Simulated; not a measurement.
# CO2 (CO2-I): the structure under pressure, part 3 of 4

Aim: for CO2 (CO2-I), follow the structure under pressure.

DFT r2SCAN, scalar-relativistic, plane waves, PAW. Earlier steps stand in the parts before.

### Step 4. Cell and atoms relaxed at 20 GPa

It takes the final geometry of step 3.

The input, input.yaml:

```yaml
crystal:
  lattice:
    - [4.9726614265, 0.0, 0.0]
    - [0.0, 4.9726614265, 0.0]
    - [0.0, 0.0, 4.9726614265]
  atoms:
    - { symbol: C, position: [0.0, 0.0, 0.0] }
    - { symbol: C, position: [0.5, 0.0, 0.5] }
    - { symbol: C, position: [0.5, 0.5, 0.0] }
    - { symbol: C, position: [0.0, 0.5, 0.5] }
    - { symbol: O, position: [0.1340390189, 0.1340390189, 0.1340390189] }
    - { symbol: O, position: [0.8659609811, 0.8659609811, 0.8659609811] }
    - { symbol: O, position: [0.3659609811, 0.8659609811, 0.6340390189] }
    - { symbol: O, position: [0.6340390189, 0.1340390189, 0.3659609811] }
    - { symbol: O, position: [0.6340390189, 0.3659609811, 0.8659609811] }
    - { symbol: O, position: [0.3659609811, 0.6340390189, 0.1340390189] }
    - { symbol: O, position: [0.8659609811, 0.6340390189, 0.3659609811] }
    - { symbol: O, position: [0.1340390189, 0.3659609811, 0.6340390189] }
scf:
  occupations: { method: fixed }
output:
  forces: true
  stress: true
  eigenvalues: true
hamiltonian:
  xc: r2scan
basis:
  ecutwfc: 600
kpoints:
  mp_grid: { grid: [4, 4, 4] }
relax:
  f_tol: 0.003
  max_steps: 60
  cell: { stress_tol: 0.03, p_target: 20 }
```

Command:

```sh
$ dft run input.yaml --threads 3 --pin off --max-ram 8192MiB --backend cpu --events-out ev --progress --plain --runs-dir out
```

What it wrote:

```text
Warning: RAYON_NUM_THREADS=3 ignored (pool sized by the plan → 3); use --threads N
Engine: dft, aarch64-unknown-linux-gnu
Pseudopotentials: kind: paw
Pseudopotential: C, paw, valence charge 4, recommended cutoff 500 eV (meta_gga), C.paw
Pseudopotential: O, paw, valence charge 6, recommended cutoff 500 eV (meta_gga), O.paw
Functional definition: r2SCAN
  parameter k0 = 0.174
  parameter k1 = 0.065
  parameter a1 = 4.9479
  exchange = r2scan_x(k0 = k0, k1 = k1, a1 = a1)
  correlation = r2scan_c
Crystal: 12 atoms, lattice volume = 122.961 Å³
Basis set: ecut = 600 eV, 4067 PW (Γ), exchange–correlation on 160×160×160 points (64 copies of the dense FFT grid, shifted against one another)
Bands: 44, of which v1, the nominal top of the filled ones, is band 32 counted from 1 (31 counted from 0)
Symmetry: 24 space group operations
Space group: Pa-3 (ITA 205), of the structure as read, at distance tolerance 5.0e-5 Å
k-points: 11 of 64
Non-local potential: C, projectors of the file, l = 0: 2, l = 1: 2, l = 2: 1
Non-local potential: O, projectors of the file, l = 0: 2, l = 1: 2, l = 2: 1
PAW form: soft (Blöchl's): semilocal exchange-correlation on the pseudo side does not see the compensation charge
PAW frozen core: C, regenerated for the run's functional (the file was generated under x = pbe(κ = 0.804, μ = 0.2195149727645171), c = pbe(β = 0.06672455060314922))
PAW frozen core: O, regenerated for the run's functional (the file was generated under x = pbe(κ = 0.804, μ = 0.2195149727645171), c = pbe(β = 0.06672455060314922))
PAW one-centre angular grid: C, 302 points (default); XC on 239 of its mesh's 2573 points in the sphere
PAW one-centre angular grid: O, 302 points (default); XC on 160 Gauss nodes
Initial density: superposition of atomic densities (neutral atoms: chi_scale 0, normalization atom), corrected by the library's trained network
Initial wavefunctions: pseudopotential atomic-orbital guess
Functional: x = r2scan, c = r2scan; τ floored in thin density (d = 2e-4 eV/Å³)
SCF iter   1: F=—  HF=-5549.859945 eV  |F-HF|=—  |Δ(HF+E_count)|=         —  Δρ=9.98e-3  dr2=6.33e-2  dr2_τ=2.14e0  ethr=1.77e-3  ⟨swp⟩=4.9  Hψ=1947  notcnv=0  defer=97
preconditioner: auto → Resta (q_TF=auto, 2.447 Å⁻¹)  ε∞=3.2  [insulator: Δε(μ)=8.170 eV  Ē_g=17.966 eV  n_scr=26 (ndim 8)  ℏωp=26.8 eV  f_vac=0.043  ε∞_Penn≈3.2]
SCF iter   2: F=—  HF=-5549.940592 eV  |F-HF|=—  |Δ(HF+E_count)|=   8.06e-2  Δρ=5.51e-3  dr2=1.11e-2  dr2_τ=2.82e-3  ethr=9.89e-5  ⟨swp⟩=2.0  Hψ=954  notcnv=0  defer=102
SCF iter   3: F=—  HF=-5549.932719 eV  |F-HF|=—  |Δ(HF+E_count)|=   7.87e-3  Δρ=1.27e-3  dr2=1.32e-3  dr2_τ=3.39e-4  ethr=1.74e-5  ⟨swp⟩=2.2  Hψ=742  notcnv=0  defer=102
SCF iter   4: F=—  HF=-5549.932373 eV  |F-HF|=—  |Δ(HF+E_count)|=   3.47e-4  Δρ=3.18e-4  dr2=7.84e-5  dr2_τ=1.08e-5  ethr=2.06e-6  ⟨swp⟩=2.0  Hψ=802  notcnv=0  defer=102
SCF iter   5: F=—  HF=-5549.932390 eV  |F-HF|=—  |Δ(HF+E_count)|=   1.79e-5  Δρ=1.13e-4  dr2=1.13e-5  dr2_τ=1.97e-6  ethr=1.23e-7  ⟨swp⟩=2.8  Hψ=918  notcnv=0  defer=44
SCF iter   6: F=—  HF=-5549.932391 eV  |F-HF|=—  |Δ(HF+E_count)|=   7.05e-7  Δρ=2.93e-5  dr2=7.27e-7  dr2_τ=6.41e-8  ethr=1.77e-8  ⟨swp⟩=2.2  Hψ=743  notcnv=0  defer=44
SCF iter   7: F=-5549.932391 eV  HF=-5549.932391 eV  |F-HF|=4.16e-9  |Δ(HF+E_count)|=   3.53e-7  Δρ=6.57e-6  dr2=2.65e-8  dr2_τ=5.10e-9  ethr=1.56e-10  ⟨swp⟩=11.5  Hψ=2563  notcnv=0
SCF 1 converged in 7 iterations: F = -5549.932391 eV  dr2 = 2.65e-8
relax step   1: F+E_penalty+E_count = -5549.93239146 eV  Δ(F+E_penalty+E_count) = +0.000e0 eV  max|allowed force component| = 2.827e-5 eV/Å  Δτ_max = 0.0000 Å  P = +10.001 GPa  Ω = 122.961 Å³  (7 SCF iters, dr2 threshold 1.00e-7 eV, accepted)
Crystal: 12 atoms, lattice volume = 105.824 Å³
Basis set: ecut = 600 eV, 3575 PW (Γ), exchange–correlation on 160×160×160 points (64 copies of the dense FFT grid, shifted against one another)
Initial density: handed on by an earlier stage of this run
Initial wavefunctions: those handed on with the density
iter 1 solved again at ethr=5.00e-4 eV; its pass at ethr=3.10e-3 eV (dr2=3.20e-1 eV) is discarded
SCF iter   1: F=—  HF=-5548.775783 eV  |F-HF|=—  |Δ(HF+E_count)|=         —  Δρ=2.11e-2  dr2=3.13e-1  dr2_τ=1.68e0  ethr=5.00e-4  ⟨swp⟩=1.5  Hψ=2097  notcnv=0  defer=64
preconditioner: auto → Resta (q_TF=auto, 2.509 Å⁻¹)  ε∞=3.5  [insulator: Δε(μ)=7.830 eV  Ē_g=18.438 eV  n_scr=26 (ndim 8)  ℏωp=28.9 eV  f_vac=0.012  ε∞_Penn≈3.5]
SCF iter   2: F=—  HF=-5548.248785 eV  |F-HF|=—  |Δ(HF+E_count)|=   5.27e-1  Δρ=1.04e-2  dr2=5.17e-2  dr2_τ=8.77e-3  ethr=4.90e-4  ⟨swp⟩=2.0  Hψ=853  notcnv=0  defer=70
SCF iter   3: F=—  HF=-5548.249868 eV  |F-HF|=—  |Δ(HF+E_count)|=   1.08e-3  Δρ=3.57e-3  dr2=7.69e-3  dr2_τ=1.09e-3  ethr=8.07e-5  ⟨swp⟩=3.0  Hψ=758  notcnv=0  defer=103
SCF iter   4: F=—  HF=-5548.250312 eV  |F-HF|=—  |Δ(HF+E_count)|=   4.44e-4  Δρ=5.67e-4  dr2=1.35e-4  dr2_τ=3.56e-5  ethr=1.20e-5  ⟨swp⟩=2.0  Hψ=817  notcnv=0  defer=103
SCF iter   5: F=—  HF=-5548.250396 eV  |F-HF|=—  |Δ(HF+E_count)|=   8.41e-5  Δρ=8.98e-5  dr2=6.96e-6  dr2_τ=1.12e-6  ethr=2.11e-7  ⟨swp⟩=2.1  Hψ=760  notcnv=0  defer=44
SCF iter   6: F=-5548.250399 eV  HF=-5548.250399 eV  |F-HF|=1.03e-7  |Δ(HF+E_count)|=   3.42e-6  Δρ=1.65e-5  dr2=2.32e-7  dr2_τ=4.44e-8  ethr=1.87e-9  ⟨swp⟩=10.9  Hψ=2575  notcnv=0
SCF 2 converged in 6 iterations: F = -5548.250399 eV  dr2 = 2.32e-7
relax step   2: F+E_penalty+E_count = -5548.25039931 eV  Δ(F+E_penalty+E_count) = +1.682e0 eV  max|allowed force component| = 9.282e-3 eV/Å  Δτ_max = 0.0536 Å  P = +23.623 GPa  Ω = 105.824 Å³  energy of the carried Pulay correction = +1.564e-2 eV  (6 SCF iters, dr2 threshold 1.20e-6 eV, accepted)
Crystal: 12 atoms, lattice volume = 109.840 Å³
Basis set: ecut = 600 eV, 3743 PW (Γ), exchange–correlation on 160×160×160 points (64 copies of the dense FFT grid, shifted against one another)
iter 1 solved again at ethr=4.12e-5 eV; its pass at ethr=3.10e-3 eV (dr2=2.64e-2 eV) is discarded
SCF iter   1: F=—  HF=-5548.697527 eV  |F-HF|=—  |Δ(HF+E_count)|=         —  Δρ=5.50e-3  dr2=2.39e-2  dr2_τ=1.10e-1  ethr=4.12e-5  ⟨swp⟩=2.0  Hψ=2021  notcnv=0  defer=48
preconditioner: auto → Resta (q_TF=auto, 2.493 Å⁻¹)  ε∞=3.4  [insulator: Δε(μ)=7.825 eV  Ē_g=18.211 eV  n_scr=26 (ndim 8)  ℏωp=28.3 eV  f_vac=0.027  ε∞_Penn≈3.4]
SCF iter   2: F=—  HF=-5548.782385 eV  |F-HF|=—  |Δ(HF+E_count)|=   8.49e-2  Δρ=2.69e-3  dr2=4.18e-3  dr2_τ=6.23e-4  ethr=3.73e-5  ⟨swp⟩=2.0  Hψ=818  notcnv=0  defer=102
SCF iter   3: F=—  HF=-5548.782292 eV  |F-HF|=—  |Δ(HF+E_count)|=   9.37e-5  Δρ=7.80e-4  dr2=4.01e-4  dr2_τ=6.31e-5  ethr=6.53e-6  ⟨swp⟩=3.0  Hψ=821  notcnv=0  defer=103
SCF iter   4: F=—  HF=-5548.782345 eV  |F-HF|=—  |Δ(HF+E_count)|=   5.32e-5  Δρ=1.45e-4  dr2=9.85e-6  dr2_τ=2.64e-6  ethr=6.26e-7  ⟨swp⟩=2.8  Hψ=822  notcnv=0  defer=53
SCF iter   5: F=-5548.782354 eV  HF=-5548.782354 eV  |F-HF|=1.21e-8  |Δ(HF+E_count)|=   8.83e-6  Δρ=2.63e-5  dr2=5.85e-7  dr2_τ=1.19e-7  ethr=1.87e-9  ⟨swp⟩=9.8  Hψ=2386  notcnv=0
SCF 3 converged in 5 iterations: F = -5548.782354 eV  dr2 = 5.85e-7
relax step   3: F+E_penalty+E_count = -5548.78235363 eV  Δ(F+E_penalty+E_count) = -5.320e-1 eV  max|allowed force component| = 1.621e-2 eV/Å  Δτ_max = 0.0130 Å  P = +19.215 GPa  Ω = 109.840 Å³  energy of the carried Pulay correction = +1.176e-2 eV  (5 SCF iters, dr2 threshold 1.20e-6 eV, accepted)
[... 8 lines left out ...]
relax step   4: F+E_penalty+E_count = -5548.70221538 eV  Δ(F+E_penalty+E_count) = +8.014e-2 eV  max|allowed force component| = 5.736e-3 eV/Å  Δτ_max = 0.0020 Å  P = +19.928 GPa  Ω = 109.181 Å³  energy of the carried Pulay correction = +1.239e-2 eV  (4 SCF iters, dr2 threshold 1.20e-6 eV, accepted)
[... 8 lines left out ...]
relax step   5: F+E_penalty+E_count = -5548.69825820 eV  Δ(F+E_penalty+E_count) = +3.957e-3 eV  max|allowed force component| = 5.958e-5 eV/Å  Δτ_max = 0.0000 Å  P = +19.999 GPa  Ω = 109.149 Å³  energy of the carried Pulay correction = +1.242e-2 eV  (4 SCF iters, dr2 threshold 1.30e-8 eV, accepted)
[... 10 lines left out ...]
relax step   6: F+E_penalty+E_count = -5548.68785533 eV  Δ(F+E_penalty+E_count) = +1.040e-2 eV  max|allowed force component| = 1.744e-3 eV/Å  Δτ_max = 0.0000 Å  P = +19.955 GPa  Ω = 109.149 Å³  stress off target by 4.47e-2 GPa  SCF on the basis re-selected at this cell (its energy is not comparable with the rows above)  (6 SCF iters)
[... 9 lines left out ...]
relax step   7: F+E_penalty+E_count = -5548.68081480 eV  Δ(F+E_penalty+E_count) = +7.041e-3 eV  max|allowed force component| = 3.011e-5 eV/Å  Δτ_max = 0.0002 Å  P = +19.999 GPa  Ω = 109.092 Å³  energy of the carried Pulay correction = +5.499e-5 eV  (4 SCF iters, dr2 threshold 5.00e-9 eV, accepted)
iter 1 solved again at ethr=2.12e-7 eV; its pass at ethr=3.10e-3 eV (dr2=1.35e-4 eV) is discarded
SCF iter   1: F=—  HF=-5548.680817 eV  |F-HF|=—  |Δ(HF+E_count)|=         —  Δρ=2.06e-6  dr2=2.27e-9  dr2_τ=9.88e-10  ethr=2.12e-7  ⟨swp⟩=3.8  Hψ=3078  notcnv=0  defer=105
eigensolver tolerance schedule: the retry pair's looser diagonalisation over-reported the residual by 59647.79 of it (diagonalisation noise at an unbounded share of the residual, at the tolerance the schedule requests for it); recorded, not acted on — ethr = c·dr2/N_el stays at c = 1.0e-1
preconditioner: auto → Resta (q_TF=auto, 2.496 Å⁻¹)  ε∞=3.4  [insulator: Δε(μ)=7.848 eV  Ē_g=18.284 eV  n_scr=26 (ndim 8)  ℏωp=28.4 eV  f_vac=0.025  ε∞_Penn≈3.4]
SCF iter   2: F=—  HF=-5548.680815 eV  |F-HF|=—  |Δ(HF+E_count)|=   2.30e-6  Δρ=9.28e-7  dr2=4.58e-10  dr2_τ=3.08e-10  ethr=3.55e-12  ⟨swp⟩=4.1  Hψ=1280  notcnv=0  defer=85
SCF iter   3: F=—  HF=-5548.680815 eV  |F-HF|=—  |Δ(HF+E_count)|=  4.31e-10  Δρ=3.50e-7  dr2=7.15e-11  dr2_τ=5.89e-11  ethr=1.00e-12  ⟨swp⟩=2.1  Hψ=797  notcnv=0  defer=85
SCF iter   4: F=-5548.680815 eV  HF=-5548.680815 eV  |F-HF|=1.09e-11  |Δ(HF+E_count)|=  7.28e-11  Δρ=1.47e-7  dr2=1.83e-11  dr2_τ=3.62e-12  ethr=1.00e-12  ⟨swp⟩=10.5  Hψ=2362  notcnv=0
SCF 8 converged in 4 iterations: F = -5548.680815 eV  dr2 = 1.83e-11
relax step   8: F+E_penalty+E_count = -5548.68081480 eV  Δ(F+E_penalty+E_count) = -4.457e-10 eV  max|allowed force component| = 1.904e-5 eV/Å  Δτ_max = 0.0000 Å  P = +19.999 GPa  Ω = 109.092 Å³  stress off target by 7.12e-4 GPa  SCF on the basis re-selected at this cell (its energy is not comparable with the rows above)  (4 SCF iters)
basis re-selected at this cell: Δ(F+E_penalty+E_count) = -4.457e-10 eV, ΔP = -0.000 GPa vs the last step (what re-selecting the basis moved, of the pressure what is left beyond the Pulay correction that the steps carried, after the strain that the cell walked since its last selection, with what the two solves' SCF thresholds leave and, on support functions, any second-order correction that the steps lacked; it is no measure of the basis error at this ecutwfc). This SCF's stress stands 7.12e-4 GPa from its target on what of the cell is left free (relax.cell.stress_tol is 3.00e-2 GPa) and its largest allowed force component is 1.90e-5 eV/Å (relax.f_tol is 3.00e-3 eV/Å): within both
SCF converged after 4 iterations
Free energy (F): -5548.680815 eV
Harris-Foulkes:  -5548.680815 eV  (|F-HF|=1.09e-11)
Internal energy: -5548.680815 eV  (E = F + TS)
E sigma→0 (E₀):  -5548.680815 eV
Fermi energy:    2.127388 eV
--- Per-component energies (eV) ---
  E_band       = -392.304284
  E_kinetic    = 1772.493537
  E_local      = -3627.017026  (includes V_loc(G=0)·N_el)
  E_nonlocal   = 497.719063
  E_hartree    = 1158.652775
  E_xc         = -764.900208
  E_vxc        = -1095.243380  (∫ρ·V_xc dr)
  E_paw        = -1688.442990  (= ΣΔE_a)
  E_vpaw       = -329.250153  (= ΣTr[D̂ρ^β])
  E_aug_tail   = 0.004891  (compensation charges beyond the density's cutoff)
  E_vtau       = 71.683415  (kinetic-family band-sum trace: ∫τ·v_τ [+ j·A + Jᵃ·Aᵃ] dr)
  E_ewald      = -2896.836234
  E_core_change = -0.354622  (= ΣΔE_core)
  E_smearing   = -0.000000  (= −TS)
  E_closure    = -0.000000  (closes the sum)
  Σ components = -5548.680815   (vs F -5548.680815, Δ=0.00e0)
--- Forces (eV/Å), atoms counted from 1 ---
  atom   1  C      0.00000000     0.00000000     0.00000000
  atom   2  C      0.00000000     0.00000000    -0.00000000
  atom   3  C      0.00000000     0.00000000    -0.00000000
  atom   4  C      0.00000000     0.00000000    -0.00000000
  atom   5  O      0.00001904     0.00001904     0.00001904
  atom   6  O     -0.00001904    -0.00001904    -0.00001904
  atom   7  O     -0.00001904    -0.00001904     0.00001904
  atom   8  O      0.00001904     0.00001904    -0.00001904
  atom   9  O      0.00001904    -0.00001904    -0.00001904
  atom  10  O     -0.00001904     0.00001904     0.00001904
  atom  11  O     -0.00001904     0.00001904    -0.00001904
  atom  12  O      0.00001904    -0.00001904     0.00001904
  max |Σ_I F_I| component: 4.63e-18 eV/Å
--- Stress (GPa, compression-positive) ---
       19.999288      -0.000000       0.000000
       -0.000000      19.999288       0.000000
        0.000000       0.000000      19.999288
  P = ⅓ Tr σ = 19.9993 GPa (199.993 kbar)
--- Band table (eV; the first three rows and the last of 11) ---
  k-point 0: bands = ["-20.9318", "-19.8814", "-19.8814", "-19.8814", "-19.1614", "-19.1614", "-19.1614", "-18.8395", "-4.6700", "-4.6700", "-4.6700", "-4.4656", "-4.4656", "-4.4656", "-3.5008", "-2.9268", "-2.9268", "-2.4744", "-2.1748", "-2.1748", "-2.1748", "-0.8728", "-0.8728", "-0.8728", "-0.1009", "-0.1009", "-0.1009", "1.5468", "1.5468", "1.5468", "2.1274", "2.1274", "10.2325", "10.2325", "10.2325", "10.7097", "11.1510", "11.1510", "12.3154", "12.3154", "12.3154", "15.4543", "15.4543", "15.4543"]
  k-point 1: bands = ["-20.8104", "-20.0926", "-19.8813", "-19.8810", "-19.1350", "-19.1132", "-19.1104", "-18.8858", "-4.9458", "-4.8832", "-4.7261", "-4.6904", "-3.9932", "-3.9404", "-3.5775", "-3.0190", "-2.7965", "-2.4920", "-2.4079", "-2.3049", "-2.0138", "-1.1965", "-1.1942", "-1.0524", "0.2256", "0.3348", "0.4845", "1.4928", "1.5156", "1.7281", "1.7974", "2.1061", "10.1167", "10.3839", "10.4206", "10.7550", "11.1341", "11.4320", "11.8863", "12.0798", "12.1380", "14.6201", "15.7427", "15.7866"]
  k-point 2: bands = ["-20.4875", "-20.4875", "-19.8809", "-19.8809", "-19.0929", "-19.0929", "-18.9986", "-18.9986", "-4.9959", "-4.9959", "-4.8312", "-4.8312", "-3.5649", "-3.5649", "-3.3713", "-3.3713", "-2.8866", "-2.8866", "-2.1951", "-2.1951", "-1.7494", "-1.7494", "-1.3491", "-1.3491", "0.9946", "0.9946", "1.0016", "1.0016", "1.3076", "1.3076", "1.9892", "1.9892", "10.1924", "10.1924", "10.7144", "10.7144", "11.2984", "11.2984", "11.8148", "11.8148", "12.9286", "12.9286", "16.0770", "16.0770"]
  k-point 10: bands = ["-20.1499", "-20.1499", "-20.1499", "-20.1499", "-19.0983", "-19.0983", "-19.0983", "-19.0983", "-4.7705", "-4.7705", "-4.7705", "-4.7705", "-4.2028", "-4.2028", "-4.2028", "-4.2028", "-1.5877", "-1.5877", "-1.5877", "-1.5877", "-1.5218", "-1.5218", "-1.5218", "-1.5218", "1.0777", "1.0777", "1.0777", "1.0777", "1.2550", "1.2550", "1.2550", "1.2550", "10.0520", "10.0520", "10.0520", "10.0520", "12.2371", "12.2371", "12.2371", "12.2371", "14.0651", "14.0651", "14.0651", "14.0651"]
--- Relaxed structure (6 steps of the walk, 6 accepted, 2 SCFs on fresh bases) ---
  F+E_penalty+E_count = -5548.68081480 eV   max|allowed force component| = 1.904e-5 eV/Å   (the final SCF, on the basis selected at the relaxed cell)
  cell:  # Å, volume = 109.0925 Å³
    - [4.778206778056686, -1.7459758652085532e-32, -1.023150282955719e-33]
    - [-1.7459758652085532e-32, 4.778206778056686, -3.3409558876152446e-52]
    - [1.0311749910573324e-33, 2.2273039250768296e-52, 4.778206778056686]
  atoms:
    - { symbol: C, position: [-3.488521190548441e-19, 5.087426736216455e-20, 6.54097723227832e-20] }
    - { symbol: C, position: [0.5, 5.0874267362164767e-20, 0.5] }
    - { symbol: C, position: [0.5, 0.5, 6.540977232278307e-20] }
    - { symbol: C, position: [-3.4885211905484387e-19, 0.5, 0.5] }
    - { symbol: O, position: [0.13901275799161947, 0.13901275799161947, 0.13901275799161947] }
    - { symbol: O, position: [0.8609872420083805, 0.8609872420083805, 0.8609872420083805] }
    - { symbol: O, position: [0.36098724200838056, 0.8609872420083805, 0.6390127579916196] }
    - { symbol: O, position: [0.6390127579916196, 0.13901275799161947, 0.36098724200838056] }
    - { symbol: O, position: [0.6390127579916196, 0.36098724200838056, 0.8609872420083805] }
    - { symbol: O, position: [0.36098724200838056, 0.6390127579916197, 0.13901275799161947] }
    - { symbol: O, position: [0.8609872420083805, 0.6390127579916197, 0.36098724200838056] }
    - { symbol: O, position: [0.13901275799161947, 0.36098724200838056, 0.6390127579916196] }
```

It took 51 s on 3 threads of Arm Neoverse N1, shared host; peak memory 0.71 GiB.

Relaxation path:

```csv
step,energy from step 1 (eV/cell),largest force component (eV/Å),pressure (GPa),volume (Å³)
1,0.0000,0.0000,10.00,122.96
2,1.6820,0.0093,23.62,105.82
3,1.1500,0.0162,19.21,109.84
4,1.2302,0.0057,19.93,109.18
5,1.2341,0.0001,20.00,109.15
6,1.2445,0.0017,19.96,109.15
7,1.2516,0.0000,20.00,109.09
8,1.2516,0.0000,20.00,109.09
```

Step 1 is the start. Steps 6, 8 each repeat the geometry before them on a plane-wave basis chosen anew, so the energy can jump there without any move.

«Before» is this run's own start.

|  | before | after | change |
| --- | --- | --- | --- |
| a (Å) | 4.973 | 4.778 | -3.9 % |
| b (Å) | 4.973 | 4.778 | -3.9 % |
| c (Å) | 4.973 | 4.778 | -3.9 % |
| volume (Å³/atom) | 10.25 | 9.09 | -11.3 % |
| shortest distance (Å) | 1.154 | 1.150 | -0.3 % |
| space group (0.01 Å) | Pa-3 | Pa-3 | same |

Forces and stress were held to the start's 24 operations: a distortion of lower symmetry was not tested.

(Part 3 of 4 ends here.)
